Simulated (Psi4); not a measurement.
**C6H10OS (SMILES CS/C(C)=C/C(C)=O): levels of theory compared**

We compute a comparison of 3 runs (B3LYP/def2-SVP, BHLYP/def2-SVP, M06-2X/def2-SVP) of C6H10OS. 

Program for the calculation: Psi4 1.11.

### Step 1. The system as given

C6H10OS has 18 atoms, charge 0, and is taken as a singlet. SMILES: `CS/C(C)=C/C(C)=O`. The shape is that of a PBE0-D4/def2-TZVP optimisation. This is one conformer, not always the lowest.

Some bond lengths: C1–S2 1.795 Å, S2–C3 1.747 Å, C3–C4 1.488 Å, C3–C5 1.350 Å, C5–C6 1.466 Å, C6–C7 1.510 Å, C6–O8 1.217 Å, C1–H9 1.089 Å, C1–H10 1.090 Å, C1–H11 1.089 Å, C4–H12 1.093 Å, C4–H13 1.087 Å, C4–H14 1.093 Å, C5–H15 1.087 Å, C7–H16 1.094 Å, C7–H17 1.088 Å. Some angles: C1–S2–C3 105.1°, S2–C3–C4 119.1°, S2–C3–C5 115.7°, C4–C3–C5 125.2°, C3–C5–C6 127.2°, C5–C6–C7 114.3°, C5–C6–O8 125.3°, C7–C6–O8 120.4°, S2–C1–H9 112.1°, S2–C1–H10 104.9°.

### Step 2. A single-point energy at B3LYP/def2-SVP (run 1)

File c6h10os.xyz:

```xyz
18
C6H10OS
C      2.968150     1.419400     0.061950
S      1.266720     1.721710    -0.421840
C      0.410840     0.252630    -0.018320
C      1.164200    -0.882240     0.581710
C     -0.911740     0.252170    -0.289280
C     -1.863690    -0.838910    -0.057560
C     -3.281520    -0.524730    -0.470230
O     -1.588160    -1.922930     0.422700
H      3.064580     1.247130     1.133310
H      3.499630     2.337010    -0.192370
H      3.411890     0.594690    -0.494530
H      1.963430    -1.209070    -0.089090
H      0.489530    -1.712980     0.770790
H      1.635940    -0.576460     1.519470
H     -1.338300     1.150370    -0.728030
H     -3.319850    -0.276330    -1.534860
H     -3.922050    -1.380920    -0.268510
H     -3.649590     0.349440     0.074720
```

File run.py:

```python
import psi4

psi4.set_memory(2200000000)
psi4.set_num_threads(1)
psi4.set_output_file('output.dat', False)

with open('c6h10os.xyz') as f:
    atoms = ''.join(f.readlines()[2:])
mol = psi4.geometry('0 1\n' + atoms + 'symmetry c1\nno_reorient\nno_com')

psi4.set_options({
    'basis': 'def2-SVP',
    'reference': 'rks',
    'puream': True,
    'e_convergence': 1e-09,
    'd_convergence': 1e-08,
    'scf_type': 'direct',
    'dft_radial_points': 99,
    'dft_spherical_points': 590,
})

e, wfn = psi4.energy('b3lyp', return_wfn=True)
psi4.oeprop(wfn, 'MAYER_INDICES', 'MULLIKEN_CHARGES', 'DIPOLE')
print('E =', round(e, 9))
```

Run with:

```
$ python run.py
```

output.dat:

```text
[...]
  Running in c1 symmetry.
[...]
  Nuclear repulsion =  430.708453882763706
[...]
  Multiplicity = 1
[...]
  Nalpha       = 35
  Nbeta        = 35
[...]
    Number of basis functions: 166
[...]
   @DF-RKS iter   1:  -707.01273196873365    5.62292e-02   6.87811e-03 DIIS/ADIIS
[...]
   @RKS iter  21:  -707.72319212265734    1.36424e-12   4.03642e-09 DIIS
[...]
    Orbital Energies [Eh]
    ---------------------
    Doubly Occupied:
       1A    -88.857153     2A    -19.104540     3A    -10.260315
       4A    -10.237027     5A    -10.225378     6A    -10.189383
       7A    -10.180481     8A    -10.179746     9A     -7.953727
      10A     -5.922877    11A     -5.918455    12A     -5.913072
      13A     -1.014367    14A     -0.846794    15A     -0.772648
      16A     -0.741056    17A     -0.698961    18A     -0.662342
      19A     -0.567944    20A     -0.500915    21A     -0.490071
      22A     -0.457759    23A     -0.457366    24A     -0.437037
      25A     -0.430045    26A     -0.420943    27A     -0.410154
      28A     -0.402670    29A     -0.379653    30A     -0.373779
      31A     -0.355441    32A     -0.328677    33A     -0.310056
      34A     -0.237934    35A     -0.222318
[...]
  @RKS Final Energy:  -707.72319212265734
   => Energetics <=
    Nuclear Repulsion Energy =            430.7084538827637061
    One-Electron Energy =               -1823.1264254397683544
    Two-Electron Energy =                 741.7064063324334029
    DFT Exchange-Correlation Energy =     -57.0116268980860497
    Empirical Dispersion Energy =           0.0000000000000000
    VV10 Nonlocal Energy =                  0.0000000000000000
    Total Energy =                       -707.7231921226573377
[...]
 Multipole Moments:
 ------------------------------------------------------------------------------------
     Multipole            Electronic (a.u.)      Nuclear  (a.u.)        Total (a.u.)
 ------------------------------------------------------------------------------------
 L = 1.  Multiply by 2.5417464519 to convert [e a0] to [Debye]
 Dipole X            :          0.2675885            0.5950559            0.8626443
 Dipole Y            :        -19.5398491           20.3272548            0.7874057
 Dipole Z            :          8.0522546           -8.1774497           -0.1251951
 Magnitude           :                                                    1.1746645
[...]
  Mulliken Charges: (a.u.)
   Center  Symbol    Alpha    Beta     Spin     Total
       1     C     3.03435  3.03435  0.00000 -0.06869
       2     S     8.01009  8.01009  0.00000 -0.02017
       3     C     3.09332  3.09332  0.00000 -0.18664
       4     C     2.93627  2.93627  0.00000  0.12745
       5     C     3.00908  3.00908  0.00000 -0.01816
       6     C     2.98289  2.98289  0.00000  0.03423
       7     C     2.97735  2.97735  0.00000  0.04531
       8     O     4.11296  4.11296  0.00000 -0.22593
       9     H     0.46999  0.46999  0.00000  0.06002
      10     H     0.47016  0.47016  0.00000  0.05968
      11     H     0.47016  0.47016  0.00000  0.05969
[...]
```

Standard output:

```text
E = -707.723192123
```

It took 2.6 min on 1 thread of AMD EPYC 7R43 (Zen 3), shared host; peak memory 1.5 GiB.

### Step 3. Energy and gradient at BHLYP/def2-SVP (run 2)

File job.in:

```
memory 2200 MB

molecule {
  0 1
  C      2.968150     1.419400     0.061950
  S      1.266720     1.721710    -0.421840
  C      0.410840     0.252630    -0.018320
  C      1.164200    -0.882240     0.581710
  C     -0.911740     0.252170    -0.289280
  C     -1.863690    -0.838910    -0.057560
  C     -3.281520    -0.524730    -0.470230
  O     -1.588160    -1.922930     0.422700
  H      3.064580     1.247130     1.133310
  H      3.499630     2.337010    -0.192370
  H      3.411890     0.594690    -0.494530
  H      1.963430    -1.209070    -0.089090
  H      0.489530    -1.712980     0.770790
  H      1.635940    -0.576460     1.519470
  H     -1.338300     1.150370    -0.728030
  H     -3.319850    -0.276330    -1.534860
  H     -3.922050    -1.380920    -0.268510
  H     -3.649590     0.349440     0.074720
  units angstrom
  symmetry c1
}

set {
  basis                def2-SVP
  reference            rks
  puream               true
  e_convergence        1e-09
  d_convergence        1e-08
  scf_type             direct
  dft_radial_points    99
  dft_spherical_points 590
}

e_tot, wfn = gradient('bhhlyp', return_wfn=True)
print_variables()
```

Run with:

```
$ psi4 -i job.in -o job.out -n 1
```

job.out, shortened:

```text
[...]
  Running in c1 symmetry.
[...]
  Nuclear repulsion =  430.708453882763649
[...]
  Multiplicity = 1
[...]
  Nalpha       = 35
  Nbeta        = 35
[...]
    Number of basis functions: 166
[...]
   @DF-RKS iter   1:  -707.10755674102165   -3.26458e-01   5.15215e-03 DIIS/ADIIS
[...]
   @RKS iter  19:  -707.50821706527006   -3.06954e-12   3.04135e-09 DIIS
[...]
  @RKS Final Energy:  -707.50821706527006
   => Energetics <=
    Nuclear Repulsion Energy =            430.7084538827636493
    One-Electron Energy =               -1822.8771663973700470
    Two-Electron Energy =                 721.0938082581330946
    DFT Exchange-Correlation Energy =     -36.4333128087967708
    Empirical Dispersion Energy =           0.0000000000000000
    VV10 Nonlocal Energy =                  0.0000000000000000
    Total Energy =                       -707.5082170652700597
[...]
 Multipole Moments:
[...]
  -Total Gradient:
     Atom            X                  Y                   Z
    ------   -----------------  -----------------  -----------------
       1       -0.002341250835    -0.000206523938    -0.000429262116
       2        0.000409249376    -0.005804941825     0.002427465889
       3        0.005298924065     0.001468053381     0.000458508125
       4       -0.000547291861     0.003082210240    -0.001286347828
       5       -0.003838786466    -0.000969523510    -0.000411079895
       6       -0.000084550126     0.015005744440    -0.005904663155
       7       -0.000353195868     0.000272175958    -0.000145494355
       8        0.003502654925    -0.014261766915     0.006294913415
       9       -0.000665568500     0.000171427655    -0.000454710543
      10       -0.000450142151    -0.000134118690    -0.000035410578
      11       -0.000743988560     0.000317005016    -0.000044725336
      12        0.000005490681     0.000191184751     0.000172522327
[...]
```

Run time: 2.8 min. Hardware: 1 thread of AMD EPYC 7R43 (Zen 3), shared host; peak memory 1.5 GiB.

### Step 4. Energy and forces at M06-2X/def2-SVP (run 3)

c6h10os.xyz is that of step 2.

File run.py:

```python
import psi4

psi4.set_memory('2200 MB')
psi4.set_num_threads(1)
psi4.set_output_file('run.log', False)

with open('c6h10os.xyz') as f:
    atoms = ''.join(f.readlines()[2:])
mol = psi4.geometry('0 1\n' + atoms + 'symmetry c1\nno_reorient\nno_com')

psi4.set_options(dict(puream=True, e_convergence=1e-09, d_convergence=1e-08, scf_type='direct', dft_radial_points=99, dft_spherical_points=590))

e_tot, wfn = psi4.gradient('m06-2x/def2-SVP', return_wfn=True)
psi4.oeprop(wfn, 'MAYER_INDICES', 'DIPOLE', 'WIBERG_LOWDIN_INDICES')
print('gradient / Eh bohr^-1')
print(e_tot.np.round(6))
print(f'energy = {wfn.energy():.10f} Eh')
```

Run with:

```
$ python run.py
```

run.log, shortened:

```text
[...]
  Running in c1 symmetry.
[...]
  Nuclear repulsion =  430.708453882763706
[...]
  Multiplicity = 1
[...]
  Nalpha       = 35
  Nbeta        = 35
[...]
    Number of basis functions: 166
[...]
   @DF-RKS iter   1:  -707.11794501496502   -1.52328e-01   5.26718e-03 ADIIS/DIIS
[...]
   @RKS iter  19:  -707.53529264579640   -5.22959e-12   3.34607e-09 DIIS
[...]
  @RKS Final Energy:  -707.53529264579640
   => Energetics <=
    Nuclear Repulsion Energy =            430.7084538827637061
    One-Electron Energy =               -1822.8210611210097341
    Two-Electron Energy =                 718.3098638244267704
    DFT Exchange-Correlation Energy =     -33.7325492319771456
    Empirical Dispersion Energy =           0.0000000000000000
    VV10 Nonlocal Energy =                  0.0000000000000000
    Total Energy =                       -707.5352926457964031
[...]
  -Total Gradient:
     Atom            X                  Y                   Z
    ------   -----------------  -----------------  -----------------
       1        0.000033018065     0.000674777572    -0.000278507265
       2        0.001480954061    -0.007869326673     0.003477880032
       3        0.000463850603     0.001174326017    -0.000428222701
       4       -0.000737011767     0.001915543756    -0.000865972346
       5       -0.001902596956    -0.002236541520     0.000487752280
       6        0.002300379621     0.010659513525    -0.003712818116
       7        0.000330378577    -0.000323734994     0.000225506946
       8        0.000691560195    -0.003446961320     0.001492267050
       9       -0.000581324325     0.000889053168    -0.004975725842
      10       -0.002281114670    -0.003696683153     0.001003224989
      11       -0.002164262023     0.003874385233     0.002484871188
      12       -0.003265756325     0.001044919748     0.003131536664
[...]
```

On the terminal:

```text
gradient / Eh bohr^-1
[[ 3.300e-05  6.750e-04 -2.790e-04]
 [ 1.481e-03 -7.869e-03  3.478e-03]
 [ 4.640e-04  1.174e-03 -4.280e-04]
 [-7.370e-04  1.916e-03 -8.660e-04]
 [-1.903e-03 -2.237e-03  4.880e-04]
 [ 2.300e-03  1.066e-02 -3.713e-03]
 [ 3.300e-04 -3.240e-04  2.260e-04]
 [ 6.920e-04 -3.447e-03  1.492e-03]
 [-5.810e-04  8.890e-04 -4.976e-03]
 [-2.281e-03 -3.697e-03  1.003e-03]
 [-2.164e-03  3.874e-03  2.485e-03]
 [-3.266e-03  1.045e-03  3.132e-03]
 [ 2.282e-03  3.486e-03 -9.130e-04]
 [-1.831e-03 -1.718e-03 -3.914e-03]
 [ 1.845e-03 -4.319e-03  2.075e-03]
 [-2.440e-04 -8.350e-04  4.248e-03]
 [ 2.432e-03  4.126e-03 -1.113e-03]
 [ 1.108e-03 -3.431e-03 -2.421e-03]]
energy = -707.5352926458 Eh
```

It took 5.9 min on 1 thread of AMD EPYC 7R43 (Zen 3), shared host; peak memory 1.7 GiB.

### Step 5. All runs side by side

```csv
run,level,task,properties,energy (Eh),dipole moment (D),HOMO energy (eV),LUMO energy (eV),wall time
1,B3LYP/def2-SVP,energy,"(mayer, mulliken, dipole)",-707.723192,2.99,-6.05,-1.32,2.6 min
2,BHLYP/def2-SVP,gradient,–,-707.508217,2.89,-7.21,-0.10,2.8 min
3,M06-2X/def2-SVP,gradient,"(mayer, dipole, wiberg)",-707.535293,2.77,-7.34,-0.31,5.9 min
```

### Step 6. Results

| quantity | value |
| --- | --- |
| run 3: total energy | -707.53529 Eh |
| run 3: dipole moment | 2.77 D |
| run 3: HOMO energy | -7.34 eV |
| run 3: LUMO energy | -0.31 eV |
| run 3: HOMO–LUMO gap | 7.04 eV |
| run 3: largest force on an atom | 0.592 eV/Å |

**Reading.** The dipole moment (its size) runs from 2.77 D (M06-2X/def2-SVP) to 2.99 D (B3LYP/def2-SVP). The HOMO–LUMO gap runs from 4.73 eV (B3LYP/def2-SVP) to 7.11 eV (BHLYP/def2-SVP). Totals of different functionals can't be ranked against each other. All runs together took 11 min, the longest 5.9 min.
